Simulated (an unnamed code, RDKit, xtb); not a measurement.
# C3H9BN2: ranking a sample of isomers, part 2 of 2

Which of a sample of isomers of C3H9BN2 is the most stable in the gas at 298.15 K, and what are its properties? The sample is small against all isomers, and the most stable one of this formula need not be in it.

xtb, the unnamed code and PySCF; isolated molecules. The steps go on from the part before.

### Step 9. Energies at the top level

Each finalist gets a single point at CCSD(T)/def2-SVP + MP2/def2-TZVPP - MP2/def2-SVP.

c706a, CCSD(T)/def2-SVP:

input.yaml reads:

```yaml
crystal:
  periodic: [false, false, false]
  atoms:
    - {symbol: C, position_ang: [0.517263, -0.807657, -0.123832]}
    - {symbol: C, position_ang: [-0.903124, -0.325245, 0.184541]}
    - {symbol: C, position_ang: [-0.928809, 1.146524, 0.607111]}
    - {symbol: B, position_ang: [1.170421, 0.578219, 1.871307]}
    - {symbol: "N", position_ang: [1.403686, -0.502361, 0.985911]}
    - {symbol: N, position_ang: [0.014265, 1.375547, 1.688144]}
    - {symbol: H, position_ang: [1.941862, 0.812231, 2.771837]}
    - {symbol: H, position_ang: [2.238763, -1.066822, 1.061269]}
    - {symbol: H, position_ang: [0.866756, -0.335093, -1.065110]}
    - {symbol: H, position_ang: [0.498515, -1.895170, -0.313557]}
    - {symbol: H, position_ang: [-1.315526, -0.937207, 1.004675]}
    - {symbol: H, position_ang: [-1.548059, -0.473005, -0.696341]}
    - {symbol: H, position_ang: [-0.700621, 1.782763, -0.272991]}
    - {symbol: H, position_ang: [-1.951380, 1.415531, 0.924960]}
    - {symbol: H, position_ang: [-0.162866, 2.179099, 2.275158]}
basis:
  gaussian:
    orbitals: def2-SVP
correlation:
  method: ccsd_t
  frozen_orbitals: {"N": 1, B: 1, H: 0, C: 1}
```

Command:

```bash
$ dft run input.yaml --threads 2 --pin off --max-ram 4350MiB --events-out events.jsonl --progress --plain --runs-dir runs
```

Standard output, cut to the lines that bear on the results:

```text
Warning: RAYON_NUM_THREADS=2 ignored (pool sized by the plan → 2); use --threads N
Functional definition: HF
  name "HF"
[...]
1334 factors; integrals over basis functions are off by at most 1.2e-3 eV
[...]
mean field -6866.04295233 eV, -252.3224245270 hartree, gradient 3.3e-6 eV, S^2 0.000000; 0 other end points of the search recorded, 0 dependent functions left out
6 core orbitals not correlated: weight in the atoms' cores, before any rotation towards them, 1.000 or more for the frozen orbitals, at most 0.000 for the correlated occupied ones
reference -6866.04295233 eV, -252.3224245270 hartree; 17, 17 occupied and 106, 106 virtual orbitals, 1334 factors
second order -22.80783900 eV of doubles, -0.00000000 eV of singles
cycle   1  -23.76698645 eV  change   -9.6e-1 eV  update   1.0e-1
[...]
cycle   8  -24.47661012 eV  change    2.6e-5 eV  update   3.4e-5
perturbative correction -0.76537762 eV, -0.0281271088 hartree
Total energy: -6891.28494006 eV, -253.2500504667 hartree
```

Wall time 22 s (2 threads of Intel Xeon at 2.70GHz, shared host); peak memory 0.93 GiB.

### Step 10. c706a at MP2/def2-TZVPP

Edit input.yaml of step 9 so:

```diff
@@ -7,3 +7,3 @@
     - {symbol: B, position_ang: [1.170421, 0.578219, 1.871307]}
-    - {symbol: "N", position_ang: [1.403686, -0.502361, 0.985911]}
+    - {symbol: N, position_ang: [1.403686, -0.502361, 0.985911]}
     - {symbol: N, position_ang: [0.014265, 1.375547, 1.688144]}
@@ -20,5 +20,8 @@
   gaussian:
-    orbitals: def2-SVP
+    orbitals: def2-TZVPP
+magnetization:
+  spin_polarized: false
+  initial_magnetization: 0
 correlation:
-  method: ccsd_t
+  method: mp2
   frozen_orbitals: {"N": 1, B: 1, H: 0, C: 1}
```

Command:

```bash
$ dft run input.yaml --threads 2 --pin off --max-ram 4350MiB --events-out events.jsonl --progress --plain --runs-dir runs
```

Standard output:

```text
Warning: RAYON_NUM_THREADS=2 ignored (pool sized by the plan → 2); use --threads N
[... 2 set-up lines as earlier in the session ...]
  exchange = exact_x
  correlation = 0
1840 factors; integrals over basis functions are off by at most 1.3e-3 eV
mean field evaluation 1: about -6867.9935 eV, gradient 4.7e1 eV
mean field evaluation 2: about -6868.2569 eV, gradient 4.7e1 eV
mean field evaluation 4: about -6873.5353 eV, gradient 5.1e0 eV
mean field evaluation 8: about -6873.6159 eV, gradient 2.0e-1 eV
mean field -6873.61605985 eV, -252.6007310953 hartree, gradient 1.8e-6 eV, S^2 0.000000; 0 other end points of the search recorded, 0 dependent functions left out
6 core orbitals not correlated: weight in the atoms' cores, before any rotation towards them, 1.000 or more for the frozen orbitals, at most 0.000 for the correlated occupied ones
reference -6873.61605985 eV, -252.6007310953 hartree; 17, 17 occupied and 289, 289 virtual orbitals, 1840 factors
second order -27.99970045 eV of doubles, -0.00000000 eV of singles
Total energy: -6901.61576030 eV, -253.6297011078 hartree
```

It took 11 s on 2 threads of Intel Xeon at 2.70GHz, shared host; peak memory 1 GiB.

### Step 11. c335b at CCSD(T)/def2-SVP

input.yaml reads:

```yaml
basis:
  gaussian:
    orbitals: def2-SVP
crystal:
  periodic: [false, false, false]
  atoms:
    - {symbol: C, position_ang: [1.200713, 0.878876, 0.211490]}
    - {symbol: C, position_ang: [0.255783, 0.229243, -0.803350]}
    - {symbol: C, position_ang: [-0.848669, 1.205591, -1.298654]}
    - {symbol: B, position_ang: [-1.848033, -0.446522, 0.059737]}
    - {symbol: "N", position_ang: [-2.020416, 0.840107, -0.511772]}
    - {symbol: N, position_ang: [-0.519404, -0.864629, -0.213751]}
    - {symbol: H, position_ang: [0.626593, 1.308389, 1.048136]}
    - {symbol: H, position_ang: [1.794020, 1.682311, -0.255280]}
    - {symbol: H, position_ang: [1.903823, 0.137157, 0.624833]}
    - {symbol: H, position_ang: [0.852380, -0.126104, -1.662757]}
    - {symbol: H, position_ang: [-0.543050, 2.256133, -1.147719]}
    - {symbol: H, position_ang: [-1.025623, 1.070276, -2.383686]}
    - {symbol: H, position_ang: [-2.885023, 1.343918, -0.647082]}
    - {symbol: H, position_ang: [-2.677858, -1.069367, 0.669432]}
    - {symbol: H, position_ang: [-0.021779, -1.637139, 0.206997]}
total_charge: 0
correlation:
  method: ccsd_t
  frozen_orbitals: {"N": 1, B: 1, H: 0, C: 1}
magnetization:
  spin_polarized: false
  initial_magnetization: 0
```

Command:

```bash
$ dft run input.yaml --threads 2 --pin off --max-ram 4350MiB --events-out events.jsonl --progress --plain --runs-dir runs
```

Standard output, cut to the lines that bear on the results:

```text
Warning: RAYON_NUM_THREADS=2 ignored (pool sized by the plan → 2); use --threads N
[... 2 set-up lines as earlier in the session ...]
[...]
1334 factors; integrals over basis functions are off by at most 1.5e-3 eV
[...]
mean field -6865.81781012 eV, -252.3141507033 hartree, gradient 4.9e-6 eV, S^2 0.000000; 0 other end points of the search recorded, 0 dependent functions left out
6 core orbitals not correlated: weight in the atoms' cores, before any rotation towards them, 1.000 or more for the frozen orbitals, at most 0.000 for the correlated occupied ones
reference -6865.81781012 eV, -252.3141507033 hartree; 17, 17 occupied and 106, 106 virtual orbitals, 1334 factors
second order -22.86564110 eV of doubles, -0.00000000 eV of singles
cycle   1  -23.79532897 eV  change   -9.3e-1 eV  update   1.0e-1
[...]
cycle   8  -24.51374970 eV  change    3.8e-5 eV  update   4.0e-5
perturbative correction -0.77845671 eV, -0.0286077565 hartree
Total energy: -6891.11001653 eV, -253.2436221454 hartree
```

It took 23 s on 2 threads of Intel Xeon at 2.70GHz, shared host; peak memory 0.93 GiB.

### Step 12. Putting it together

Energies in kcal/mol from c706a; G adds the thermal terms to the CCSD(T)/def2-SVP + MP2/def2-TZVPP - MP2/def2-SVP energy. The columns left of the relaxed level are at the tight-binding geometries.

| label | SMILES | spin | GFN2-xTB | HF/STO-3G | r2SCAN-D4/def2-SVP | B3LYP-D3(BJ)/def2-SVP | HF/def2-SVP | MP2/def2-SVP | CCSD(T)/def2-SVP + MP2/def2-TZVPP - MP2/def2-SVP | G | share at equilibrium | T1 |
| --- | --- | --- | --- | --- | --- | --- | --- | --- | --- | --- | --- | --- |
| c706a | B1NCCCN1 | singlet | 0.0 | 0.0 | 0.0 | 0.0 | 0.0 | 0.0 | 0.0 | 0.0 | 95.6 % | 0.011 |
| c526c | NB(N)C1CC1 | singlet | 29.1 | 35.2 | 7.0 | 9.8 | 8.0 | 6.6 | 4.4 | 2.2 | 2.4 % | 0.010 |
| c335b | C[C@@H]1CNBN1 | singlet | 1.4 | 4.2 | 5.5 | 5.3 | 5.2 | 3.9 | 3.6 | 2.3 | 2.0 % | 0.012 |
| c397b | CN1BNCC1 | singlet | 2.0 | 6.2 | 12.3 | 11.4 | 11.1 | 11.7 | 11.7 | 9.9 | < 0.1 % | 0.012 |

Lowest found: c706a, `B1NCCCN1`, a singlet. Bond lengths: C1–C2 1.531 Å, C2–C3 1.531 Å, C1–N5 1.453 Å, B4–N5 1.416 Å, C3–N6 1.453 Å, B4–N6 1.416 Å, B4–H7 1.209 Å, N5–H8 1.011 Å, C1–H9 1.110 Å, C1–H10 1.104 Å, C2–H11 1.103 Å, C2–H12 1.102 Å, C3–H13 1.110 Å, C3–H14 1.104 Å, N6–H15 1.011 Å. Some angles: C1–C2–C3 112.0°, C2–C1–N5 110.2°, C2–C3–N6 110.2°, C1–N5–B4 122.5°, N5–B4–N6 118.9°, C3–N6–B4 122.5°, C1–C2–H11 108.8°, C1–C2–H12 109.9°, C3–C2–H11 108.8°, C3–C2–H12 109.9°.

```xyz
15

C     0.5173   -0.8077   -0.1238
C    -0.9031   -0.3252    0.1845
C    -0.9288    1.1465    0.6071
B     1.1704    0.5782    1.8713
N     1.4037   -0.5024    0.9859
N     0.0143    1.3755    1.6881
H     1.9419    0.8122    2.7718
H     2.2388   -1.0668    1.0613
H     0.8668   -0.3351   -1.0651
H     0.4985   -1.8952   -0.3136
H    -1.3155   -0.9372    1.0047
H    -1.5481   -0.4730   -0.6963
H    -0.7006    1.7828   -0.2730
H    -1.9514    1.4155    0.9250
H    -0.1629    2.1791    2.2752
```

### Step 13. What came out

What follows sums up all 2 parts.

```
                                 quantity                                                                     value
                   lowest structure found                                                         B1NCCCN1, singlet
                            next finalist                             NB(N)C1CC1, singlet, 2.2 kcal/mol higher in G
share at equilibrium, among the finalists                                                                    95.6 %
                                   funnel  40 starts, 27 minima at GFN2-xTB, 14 screening runs, 6 relaxed, 4 ranked
```

The search ends on `B1NCCCN1`. The margin, 2.2 kcal/mol, is modest. GFN2-xTB, HF/STO-3G, r2SCAN-D4/def2-SVP, B3LYP-D3(BJ)/def2-SVP, HF/def2-SVP and MP2/def2-SVP already put its bonding pattern lowest among the structures in one piece. 3 minima inside the window were never screened. Lowest found is not proven lowest: the search is finite, and each finalist counts with one conformer. Only 13 drawn patterns were tried, so whole families of isomers are missing, and the result ranks this sample alone.
